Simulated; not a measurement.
# BaHI: the cost of one run

Computed with an electronic-structure code (plane waves, PAW, unless a step's input says otherwise).

## Step 1: The starting structure

It takes space group P4/nmm (No. 129, tetragonal). Conventional cell: a = 4.740 Å, b = 4.740 Å, c = 7.824 Å, α = 90.00°, β = 90.00°, γ = 90.00°. Ba (site symmetry 4mm) is surrounded by 4 H at 2.73 Å and 5 I at 3.60 to 3.82 Å. H (site symmetry -4m2) has 4 Ba at 2.73 Å as nearest neighbours. Around I (site symmetry 4mm) lie 4 H at 3.56 Å and 6 Ba at 3.60 to 4.00 Å.

Structure file:

```
CELL_PARAMETERS angstrom
4.73981 0.00000 0.00000
0.00000 4.73981 0.00000
0.00000 0.00000 7.82360
ATOMIC_POSITIONS crystal
Ba 0.00000 0.50000 0.17212
Ba 0.50000 0.00000 0.82788
H 0.00000 0.00000 0.00000
H 0.50000 0.50000 0.00000
I 0.00000 0.50000 0.66036
I 0.50000 0.00000 0.33964
```

Cell and atoms come from an earlier r2SCAN relaxation. No run includes spin-orbit coupling, which matters for Ba, I.

## Step 2: PBE, anion s p, 4×4×2

Input file input.yaml:

```yaml
crystal:
  lattice:
    - [4.7398120835, 0.0, 0.0]
    - [0.0, 4.7398120835, 0.0]
    - [0.0, 0.0, 7.8235997556]
  atoms:
    - { symbol: Ba, position: [0.0, 0.5, 0.1721189326] }
    - { symbol: Ba, position: [0.5, 0.0, 0.8278810674] }
    - { symbol: H, position: [0.0, 0.0, 0.0] }
    - { symbol: H, position: [0.5, 0.5, 0.0] }
    - { symbol: I, position: [0.0, 0.5, 0.6603550832] }
    - { symbol: I, position: [0.5, 0.0, 0.3396449168] }
kpoints:
  mp_grid: { grid: [4, 4, 4] }
  band_path:
    path:
      - [[0.0, 0.0, 0.0], [-1.436639643662e-51, 0.5, 0.0], [0.5, 0.5, 0.0], [0.0, 0.0, 0.0], [0.0, 0.0, 0.5], [-1.436639643662e-51, 0.5, 0.5], [0.5, 0.5, 0.5], [0.0, 0.0, 0.5]]
      - [[-1.436639643662e-51, 0.5, 0.0], [-1.436639643662e-51, 0.5, 0.5]]
      - [[0.5, 0.5, 0.0], [0.5, 0.5, 0.5]]
    npoints: 10
hamiltonian:
  xc: pbe
scf:
  occupations: { method: fixed }
  n_extra_bands: 6
output:
  forces: false
  stress: false
  eigenvalues: true
  wannier:
    kmesh: [4, 4, 2]
    projections:
      - { species: I, l: s, shell: 5 }
      - { species: I, l: p, shell: 5 }
      - { species: H, l: s, shell: 1 }
    minimise: true
    write_hr: true
    conv_tol: 1.0e-08
    max_iter: 3000
```

The run is started by

```
dft run input.yaml --threads 4 --pin off --max-ram 5529MiB --backend cpu --events-out ev --progress --plain --runs-dir out
```

**Question.** How long does this run take on 4 threads of Arm Neoverse N1, shared host, and how much memory does it need?

About 15 s, with a peak of 0.69 GiB.
